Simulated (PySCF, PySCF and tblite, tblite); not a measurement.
# C₇H₁₀O: telling isomers apart by computed NMR, part 3 of 4

PySCF and tblite. Atoms count from 0.

## 8. Shieldings, isomer B, conformer 2: PBE0/pcSseg-1 in water

The job: settings as JSON, then the geometry in Å.

```
{"job": {"xc": "PBE0", "basis": "pcSseg-1", "solvent": "water", "kind": "nmr", "pop": false}, "charge": 0, "multiplicity": 1}
C      3.261519    -0.564070    -0.162465
C      2.239641     0.038466     0.355864
C      1.279652     0.700313     0.947157
C     -0.145906     0.655649     0.695180
C     -0.749546    -0.108930    -0.226323
C     -0.028607    -1.043566    -1.145594
O     -2.096260    -0.146306    -0.457112
C     -2.942541     0.666770     0.314683
H      3.620284    -1.510722     0.213550
H      3.795092    -0.160799    -1.010362
H      1.575139     1.381144     1.739189
H     -0.730345     1.308159     1.325756
H     -0.753246    -1.538488    -1.786291
H      0.521997    -1.787926    -0.573676
H      0.686725    -0.496949    -1.756969
H     -2.878005     0.416966     1.378861
H     -2.712149     1.728557     0.178512
H     -3.952203     0.468049    -0.041618
```

Log:

```text
coarse grid: 14888 points
cycle   1  E = -347.3219039599  dE =  1.111e+00  |g| = 5.420e-01  |ddm| = 4.001e+00
cycle   2  E = -347.3054165223  dE =  1.649e-02  |g| = 6.475e-01  |ddm| = 1.000e+00
cycle   3  E = -347.3836736282  dE = -7.826e-02  |g| = 1.041e-01  |ddm| = 5.622e-01
cycle   4  E = -347.3856075796  dE = -1.934e-03  |g| = 3.007e-02  |ddm| = 9.562e-02
cycle   5  E = -347.3857842134  dE = -1.766e-04  |g| = 1.105e-02  |ddm| = 3.275e-02
cycle   6  E = -347.3858107329  dE = -2.652e-05  |g| = 3.474e-03  |ddm| = 1.195e-02
cycle   7  E = -347.3858136002  dE = -2.867e-06  |g| = 6.738e-04  |ddm| = 3.054e-03
final grid: 143384 points
cycle   8  E = -347.4460522439  dE = -5.489e-05  |g| = 1.168e-02  |ddm| = 5.935e-02
cycle   9  E = -347.4460299260  dE =  2.232e-05  |g| = 1.641e-02  |ddm| = 1.991e-02
cycle  10  E = -347.4460794462  dE = -4.952e-05  |g| = 2.145e-03  |ddm| = 1.256e-02
cycle  11  E = -347.4460804069  dE = -9.607e-07  |g| = 2.688e-04  |ddm| = 1.987e-03
cycle  12  E = -347.4460804168  dE = -9.874e-09  |g| = 1.818e-04  |ddm| = 3.826e-04
cycle  13  E = -347.4460804255  dE = -8.642e-09  |g| = 3.183e-05  |ddm| = 1.653e-04
cycle  14  E = -347.4460804257  dE = -2.126e-10  |g| = 9.276e-06  |ddm| = 2.931e-05
converged SCF energy = -347.4460804257

GIAO shielding tensors (ppm)
atom      isotropic    diamagn.    paramagn.     s11        s22        s33       span
  0 C      103.884     260.820    -156.936     13.269    127.565    170.817    157.549
  1 C      -41.837     266.089    -307.926    -67.979    -39.994    -17.537     50.442
  2 C       93.839     253.842    -160.003      6.534    113.800    161.183    154.649
  3 C       97.816     260.304    -162.488     21.663    104.830    166.954    145.291
  4 C       15.035     257.679    -242.645    -87.861     35.215     97.750    185.611
  5 C      161.235     251.464     -90.229    150.900    154.747    178.057     27.158
  6 O      198.229     399.356    -201.127     98.028    230.844    265.816    167.788
  7 C      131.040     245.438    -114.398     99.952    113.393    179.775     79.822
  8 H       26.249      29.343      -3.094     24.281     24.632     29.833      5.552
  9 H       26.249      29.326      -3.077     24.291     24.625     29.833      5.542
 10 H       25.428      29.445      -4.017     22.051     26.338     27.896      5.845
 11 H       27.307      34.666      -7.359     23.380     27.922     30.618      7.238
 12 H       29.763      31.018      -1.255     25.056     29.603     34.629      9.573
 13 H       29.337      32.603      -3.266     25.413     28.408     34.191      8.778
 14 H       29.337      32.596      -3.259     25.405     28.403     34.204      8.799
 15 H       28.054      29.479      -1.425     24.938     25.607     33.617      8.678
 16 H       28.053      29.470      -1.417     24.937     25.596     33.625      8.688
 17 H       27.489      27.496      -0.008     23.350     25.823     33.293      9.943
```

Run time: 26 s. Hardware: 1 thread of Arm Neoverse V2, shared host; peak memory 0.95 GiB.

Key values: HOMO -5.91 eV, LUMO -0.32 eV; dipole 1.31 D.

## 9. Boltzmann average, isomer B: properties at PBE0/pcSseg-1 in water

The job: settings as JSON, then the geometry in Å.

```
{"job": {"study": "conf", "smiles": "C=C=C/C=C(\\C)OC", "search": {"seed": 3793, "n_embed": 90, "ff_keep": 18, "window": 2.5, "nmax": 6, "temps": [250, 298.15, 350], "t_ref": 298.15, "order": 0.002}, "level": {"nmr": {"xc": "PBE0", "basis": "pcSseg-1", "solvent": "water"}}, "kind": "conf"}, "charge": 0, "multiplicity": 1}
C      3.708195     0.444371     0.419638
C      2.538778    -0.091713     0.285677
C      1.354918    -0.627337     0.148885
C      0.137999     0.147915     0.028506
C     -1.076614    -0.396058    -0.124058
C     -1.347133    -1.872192    -0.188401
O     -2.243874     0.306441    -0.244606
C     -2.196471     1.709575    -0.207175
H      4.324855     0.692155    -0.431552
H      4.130163     0.663165     1.389288
H      1.269025    -1.705152     0.121816
H      0.268936     1.218520     0.067814
H     -1.027304    -2.365737     0.727434
H     -0.825065    -2.326022    -1.028639
H     -2.415609    -2.022936    -0.314861
H     -3.225047     2.045919    -0.329220
H     -1.806365     2.071534     0.749816
H     -1.583381     2.111670    -1.020399
```

Log:

```text
conformer  sym    E(xTB)   E(DFT)   G(298.15 K)  weight  dipole/D
    1     Cs      0.000    0.000    0.000   0.9789    0.916
    2     Cs      0.645    1.986    2.274   0.0211    1.308

mean shielding (ppm) by class
class atoms           250 K   298.15 K      350 K
  0 C  0            107.213    107.179    107.132
  1 C  1            -36.256    -36.314    -36.393
  2 C  2             92.307     92.323     92.344
  3 C  3             91.285     91.353     91.445
  4 C  4             21.882     21.811     21.714
  5 C  5            166.952    166.893    166.812
  6 O  6            203.431    203.377    203.303
  7 C  7            130.869    130.871    130.873
  8 H  8,9           26.346     26.345     26.343
  9 H  10            25.465     25.465     25.464
 10 H  11            26.755     26.761     26.769
 11 H  12,13,14      29.574     29.573     29.571
 12 H  15,16,17      27.846     27.846     27.846
```

Wall time 59 s (1 thread of Arm Neoverse V2, shared host). This counts the runs that the step sums up.

The search (ETKDG and KDG, MMFF94s, GFN2-xTB) embedded 90 structures, kept 5 distinct ones after the force field and 4 after xTB; 2 were carried on (window 2.5 kcal/mol at the search's own energies). Energies: PBE0/pcSseg-1 in water with D3(BJ).

The conformers at 298 K:

| no. | group | mirror pair | ΔE xTB | ΔE DFT | ΔG | weight (%) | μ (D) | C1–C2–C3–C4 (°) | C5–C4–O6–C7 (°) | A, B, C (GHz) |
| --- | --- | --- | --- | --- | --- | --- | --- | --- | --- | --- |
| 1 | Cs | no | 0.00 | 0.00 | 0.00 | 97.9 | 0.92 | 179 | 180 | 4.01, 0.99, 0.80 |
| 2 | Cs | no | 0.65 | 1.99 | 2.27 | 2.1 | 1.31 | 0 | 180 | 5.15, 1.09, 0.92 |

Energies in kcal/mol. ΔG holds xTB vibrations and rotation, symmetry numbers and mirror pairs.

Weights (%) by temperature:

| no. | 250 K | 298 K | 350 K |
| --- | --- | --- | --- |
| 1 | 98.9 | 97.9 | 96.5 |
| 2 | 1.1 | 2.1 | 3.5 |

Other ways of weighting, at the same temperature:

| scheme | 1 | 2 | mean μ (D) |
| --- | --- | --- | --- |
| DFT free energy | 98 | 2 | 0.92 |
| DFT energy, symmetry counted | 97 | 3 | 0.93 |
| DFT energy alone | 97 | 3 | 0.93 |
| xTB energy, symmetry counted | 75 | 25 | 1.01 |
| xTB free energy | 83 | 17 | 0.98 |
| lowest conformer only | 100 | 0 | 0.92 |
| equal weights | 50 | 50 | 1.11 |

Shifts against references run at the same level (¹⁷O H2O 344.3, ¹H TMS 31.69, ¹³C TMS 187.9 ppm of shielding), by class of atoms, at 298 K:

| atoms | environment | no. 1 | no. 2 | average |
| --- | --- | --- | --- | --- |
| C1 | central carbon of an allene | 224.1 | 229.7 | 224.2 |
| C4 | alkene carbon bearing oxygen | 165.9 | 172.9 | 166.1 |
| C3 | β carbon of an enol-ether or enamine type C=C | 96.7 | 90.1 | 96.5 |
| C2 | terminal carbon of a cumulated C=C=C unit | 95.6 | 94.1 | 95.6 |
| C0 | terminal carbon of a cumulated C=C=C unit | 80.6 | 84.0 | 80.7 |
| C7 | methyl carbon bonded to O | 57.0 | 56.8 | 57.0 |
| C5 | allylic methyl carbon | 20.9 | 26.7 | 21.0 |
| H10 | hydrogen on a terminal carbon of a cumulated C=C=C unit | 6.22 | 6.26 | 6.23 |
| H8, H9 | hydrogen on a terminal carbon of a cumulated C=C=C unit | 5.34 | 5.44 | 5.35 |
| H11 | hydrogen on a β carbon of an enol-ether or enamine type C=C | 4.94 | 4.38 | 4.93 |
| H15, H16, H17 | hydrogen on a methyl carbon bonded to O | 3.84 | 3.83 | 3.84 |
| H12, H13, H14 | hydrogen on an allylic methyl carbon | 2.12 | 2.21 | 2.12 |
| O6 | ether oxygen | 140.8 | 146.1 | 141.0 |

Effective distances for nuclear Overhauser effects, ⟨r⁻⁶⟩^(−1/6) over all pairs of two classes (Å): H11···H15 2.48; H10···H12 2.63; H10···H11 3.05; H8···H10 3.92; H11···H12 3.96; H8···H12 5.88.

## 10. Shieldings, isomer A, conformer 1: OLYP/pcSseg-1 in acetonitrile

The job: settings as JSON, then the geometry in Å.

```
{"job": {"xc": "OLYP", "basis": "pcSseg-1", "solvent": "acetonitrile", "kind": "nmr", "pop": false}, "charge": 0, "multiplicity": 1}
C      4.151644     0.041160     0.310965
C      2.882935     0.269853     0.157530
C      1.602288     0.492594     0.004720
C      0.579330    -0.535993     0.125297
C     -0.732079    -0.293003    -0.030964
C     -1.771245    -1.371576     0.094851
O     -1.137420     0.979456    -0.319924
C     -2.504102     1.300720    -0.464717
H      4.645416     0.124898     1.272854
H      4.796680    -0.236665    -0.515339
H      1.250908     1.494734    -0.226844
H      0.907003    -1.543369     0.351895
H     -1.292160    -2.321415     0.327042
H     -2.481053    -1.136480     0.890013
H     -2.328715    -1.482079    -0.837154
H     -2.969582     0.740232    -1.284807
H     -2.543858     2.367022    -0.696767
H     -3.064749     1.116228     0.460113
```

Log:

```text
coarse grid: 14888 points
cycle   1  E = -347.5587305287  dE =  8.250e-01  |g| = 7.064e-01  |ddm| = 4.082e+00
cycle   2  E = -347.4294941014  dE =  1.292e-01  |g| = 1.066e+00  |ddm| = 1.780e+00
cycle   3  E = -347.6695429680  dE = -2.400e-01  |g| = 2.023e-01  |ddm| = 1.189e+00
cycle   4  E = -347.6776286358  dE = -8.086e-03  |g| = 4.174e-02  |ddm| = 1.760e-01
cycle   5  E = -347.6779106255  dE = -2.820e-04  |g| = 2.109e-02  |ddm| = 5.074e-02
cycle   6  E = -347.6780072181  dE = -9.659e-05  |g| = 7.728e-03  |ddm| = 2.465e-02
cycle   7  E = -347.6780203902  dE = -1.317e-05  |g| = 2.769e-03  |ddm| = 9.073e-03
cycle   8  E = -347.6780224167  dE = -2.027e-06  |g| = 8.951e-04  |ddm| = 3.108e-03
final grid: 143384 points
cycle   9  E = -347.7319163275  dE = -6.589e-05  |g| = 2.379e-02  |ddm| = 8.070e-02
cycle  10  E = -347.7315597824  dE =  3.565e-04  |g| = 4.953e-02  |ddm| = 5.577e-02
cycle  11  E = -347.7320163378  dE = -4.566e-04  |g| = 5.991e-03  |ddm| = 4.236e-02
cycle  12  E = -347.7320255355  dE = -9.198e-06  |g| = 1.257e-03  |ddm| = 6.472e-03
cycle  13  E = -347.7320259048  dE = -3.693e-07  |g| = 4.199e-04  |ddm| = 1.480e-03
cycle  14  E = -347.7320259465  dE = -4.169e-08  |g| = 1.576e-04  |ddm| = 4.527e-04
cycle  15  E = -347.7320259522  dE = -5.751e-09  |g| = 4.652e-05  |ddm| = 1.573e-04
cycle  16  E = -347.7320259527  dE = -4.885e-10  |g| = 1.617e-05  |ddm| = 4.521e-05
converged SCF energy = -347.7320259527

GIAO shielding tensors (ppm)
atom      isotropic    diamagn.    paramagn.     s11        s22        s33       span
  0 C      108.565     261.526    -152.961     28.518    132.745    164.431    135.913
  1 C      -31.279     260.917    -292.196    -60.314    -21.333    -12.189     48.125
  2 C       93.841     256.333    -162.492     13.639    105.475    162.408    148.769
  3 C       87.458     255.336    -167.878     10.065    119.815    132.495    122.430
  4 C       27.480     256.620    -229.139    -48.083     34.178     96.346    144.428
  5 C      163.609     250.359     -86.750    152.966    154.766    183.095     30.130
  6 O      201.713     403.066    -201.353     66.944    254.076    284.118    217.173
  7 C      126.341     242.178    -115.837     99.102    101.944    177.977     78.875
  8 H       26.467      29.344      -2.878     24.377     25.080     29.943      5.565
  9 H       26.468      29.196      -2.728     24.378     25.081     29.946      5.568
 10 H       25.151      32.797      -7.645     21.699     24.270     29.484      7.785
 11 H       26.715      35.189      -8.473     23.829     26.103     30.213      6.384
 12 H       29.805      31.035      -1.230     25.862     29.325     34.228      8.366
 13 H       29.315      29.636      -0.321     25.340     28.003     34.601      9.261
 14 H       29.308      29.554      -0.246     25.361     27.906     34.656      9.295
 15 H       27.459      28.348      -0.889     23.802     25.618     32.956      9.155
 16 H       27.551      28.190      -0.640     23.756     25.974     32.922      9.166
 17 H       27.489      28.473      -0.984     23.891     25.505     33.070      9.178
```

Wall time 19 s (1 thread of Arm Neoverse V2, shared host); peak memory 0.79 GiB.

In short: HOMO -4.54 eV, LUMO -0.87 eV; dipole 3.88 D.

## 11. Shieldings, isomer A, conformer 2: OLYP/pcSseg-1 in acetonitrile

The job: settings as JSON, then the geometry in Å.

```
{"job": {"xc": "OLYP", "basis": "pcSseg-1", "solvent": "acetonitrile", "kind": "nmr", "pop": false}, "charge": 0, "multiplicity": 1}
C      2.839715     1.132843    -0.577620
C      2.259973    -0.028176    -0.584362
C      1.711549    -1.217844    -0.600427
C      0.326646    -1.532690    -0.277010
C     -0.612191    -0.639298     0.078259
C     -2.023132    -1.048889     0.398297
O     -0.281593     0.680807     0.154973
C     -1.235214     1.659097     0.509487
H      3.325412     1.533606     0.305120
H      2.862768     1.775455    -1.450642
H      2.325679    -2.071844    -0.877734
H      0.048301    -2.577830    -0.332690
H     -2.130104    -2.127224     0.293399
H     -2.283266    -0.771600     1.421401
H     -2.730251    -0.562306    -0.275792
H     -1.645495     1.483472     1.511581
H     -2.059808     1.703451    -0.212828
H     -0.707748     2.615288     0.504931
```

Log:

```text
coarse grid: 14888 points
cycle   1  E = -347.5503962031  dE =  8.359e-01  |g| = 7.109e-01  |ddm| = 4.049e+00
cycle   2  E = -347.4109695363  dE =  1.394e-01  |g| = 1.087e+00  |ddm| = 1.910e+00
cycle   3  E = -347.6619364526  dE = -2.510e-01  |g| = 2.201e-01  |ddm| = 1.305e+00
cycle   4  E = -347.6714397530  dE = -9.503e-03  |g| = 4.664e-02  |ddm| = 1.998e-01
cycle   5  E = -347.6717672940  dE = -3.275e-04  |g| = 2.577e-02  |ddm| = 5.546e-02
cycle   6  E = -347.6719253945  dE = -1.581e-04  |g| = 7.120e-03  |ddm| = 2.877e-02
cycle   7  E = -347.6719366653  dE = -1.127e-05  |g| = 2.483e-03  |ddm| = 7.844e-03
cycle   8  E = -347.6719382223  dE = -1.557e-06  |g| = 9.062e-04  |ddm| = 2.892e-03
final grid: 143384 points
cycle   9  E = -347.7262052950  dE = -5.005e-05  |g| = 2.380e-02  |ddm| = 7.529e-02
cycle  10  E = -347.7258312221  dE =  3.741e-04  |g| = 5.033e-02  |ddm| = 5.747e-02
cycle  11  E = -347.7263055716  dE = -4.743e-04  |g| = 5.890e-03  |ddm| = 4.379e-02
cycle  12  E = -347.7263145935  dE = -9.022e-06  |g| = 1.136e-03  |ddm| = 6.308e-03
cycle  13  E = -347.7263148829  dE = -2.894e-07  |g| = 3.975e-04  |ddm| = 1.398e-03
cycle  14  E = -347.7263149212  dE = -3.833e-08  |g| = 1.493e-04  |ddm| = 4.216e-04
cycle  15  E = -347.7263149265  dE = -5.278e-09  |g| = 4.201e-05  |ddm| = 1.378e-04
cycle  16  E = -347.7263149268  dE = -3.816e-10  |g| = 1.599e-05  |ddm| = 4.480e-05
converged SCF energy = -347.7263149268

GIAO shielding tensors (ppm)
atom      isotropic    diamagn.    paramagn.     s11        s22        s33       span
  0 C      109.181     265.119    -155.938     30.272    132.379    164.893    134.621
  1 C      -34.932     262.287    -297.219    -59.904    -32.100    -12.793     47.111
  2 C       94.960     252.273    -157.313     15.993    112.562    156.324    140.332
  3 C       93.270     255.162    -161.892     19.358    119.190    141.262    121.903
  4 C       23.341     254.534    -231.193    -55.091     33.056     92.057    147.148
  5 C      162.884     250.447     -87.563    151.307    154.917    182.426     31.119
  6 O      181.999     405.909    -223.909     42.088    220.573    283.338    241.250
  7 C      127.547     245.131    -117.584     99.494    105.614    177.535     78.041
  8 H       26.552      31.531      -4.979     24.729     25.062     29.864      5.135
  9 H       26.554      31.599      -5.044     24.705     25.091     29.867      5.163
 10 H       25.887      28.855      -2.968     22.670     26.782     28.209      5.539
 11 H       27.149      33.796      -6.647     23.748     28.074     29.625      5.877
 12 H       29.837      30.254      -0.417     26.048     29.285     34.177      8.129
 13 H       29.329      30.025      -0.696     25.353     28.054     34.580      9.227
 14 H       29.341      30.004      -0.663     25.365     28.081     34.576      9.211
 15 H       27.556      30.309      -2.753     23.826     25.717     33.124      9.299
 16 H       27.578      30.305      -2.727     23.890     25.622     33.222      9.331
 17 H       27.552      30.773      -3.222     23.631     26.386     32.638      9.007
```

It took 21 s on 1 thread of Arm Neoverse V2, shared host; peak memory 0.8 GiB.

In short: HOMO -4.51 eV, LUMO -0.94 eV; dipole 3.68 D.

## 12. The ensemble, isomer A: properties at OLYP/pcSseg-1 in acetonitrile

The job: settings as JSON, then the geometry in Å.

```
{"job": {"study": "conf", "smiles": "C=C=C/C=C(/C)OC", "search": {"seed": 3793, "n_embed": 90, "ff_keep": 18, "window": 2.5, "nmax": 6, "temps": [250, 298.15, 350], "t_ref": 298.15, "order": 0.002}, "level": {"nmr": {"xc": "OLYP", "basis": "pcSseg-1", "solvent": "acetonitrile"}, "alter": {"geometry": "GFN1-xTB"}, "change": "OLYP/pcSseg-1; solvent acetonitrile; GFN1-xTB geometries"}, "kind": "conf"}, "charge": 0, "multiplicity": 1}
C      4.151644     0.041160     0.310965
C      2.882935     0.269853     0.157530
C      1.602288     0.492594     0.004720
C      0.579330    -0.535993     0.125297
C     -0.732079    -0.293003    -0.030964
C     -1.771245    -1.371576     0.094851
O     -1.137420     0.979456    -0.319924
C     -2.504102     1.300720    -0.464717
H      4.645416     0.124898     1.272854
H      4.796680    -0.236665    -0.515339
H      1.250908     1.494734    -0.226844
H      0.907003    -1.543369     0.351895
H     -1.292160    -2.321415     0.327042
H     -2.481053    -1.136480     0.890013
H     -2.328715    -1.482079    -0.837154
H     -2.969582     0.740232    -1.284807
H     -2.543858     2.367022    -0.696767
H     -3.064749     1.116228     0.460113
```

Log:

```text
conformer  sym    E(xTB)   E(DFT)   G(298.15 K)  weight  dipole/D
    1     C1      0.000    0.000    0.000   0.9849    3.883
    2     C1      1.160    2.330    2.476   0.0151    3.676

mean shielding (ppm) by class
class atoms           250 K   298.15 K      350 K
  0 C  0            108.569    108.574    108.581
  1 C  1            -31.305    -31.334    -31.376
  2 C  2             93.849     93.858     93.871
  3 C  3               87.5     87.546     87.613
  4 C  4             27.451     27.418      27.37
  5 C  5            163.604    163.598     163.59
  6 O  6            201.571    201.415    201.189
  7 C  7            126.349    126.359    126.373
  8 H  8,9           26.468     26.469      26.47
  9 H  10            25.156     25.162     25.171
 10 H  11            26.719     26.722     26.727
 11 H  12,13,14      29.476     29.476     29.477
 12 H  15,16,17        27.5       27.5     27.501
```

It took 40 s on 1 thread of Arm Neoverse V2, shared host. This counts the runs that the step sums up.

Against the first level, at 298 K (shieldings, ppm; largest changes first):

| atoms | PBE0/pcSseg-1 in water | OLYP/pcSseg-1 in acetonitrile | change |
| --- | --- | --- | --- |
| O6 | 222.9 | 201.4 | -21.5 |
| C4 | 22.4 | 27.4 | +5.0 |
| C7 | 131.3 | 126.4 | -4.9 |
| C1 | -36.2 | -31.3 | +4.8 |
| C5 | 167.7 | 163.6 | -4.1 |
| C3 | 85.9 | 87.5 | +1.6 |
| C2 | 94.9 | 93.9 | -1.1 |
| C0 | 107.6 | 108.6 | +0.9 |
| H15, H16, H17 | 27.65 | 27.50 | -0.15 |
| H8, H9 | 26.41 | 26.47 | +0.06 |

Weights: from PBE0/pcSseg-1 in water energies 1: 98 %, 2: 2 %; from OLYP/pcSseg-1 in acetonitrile energies 1: 98 %, 2: 2 % (with a dispersion term where the level has one and the same thermal terms, so they don't follow from the SCF energies alone). Times: 49 s and 40 s.

[end of part 3 of 4]
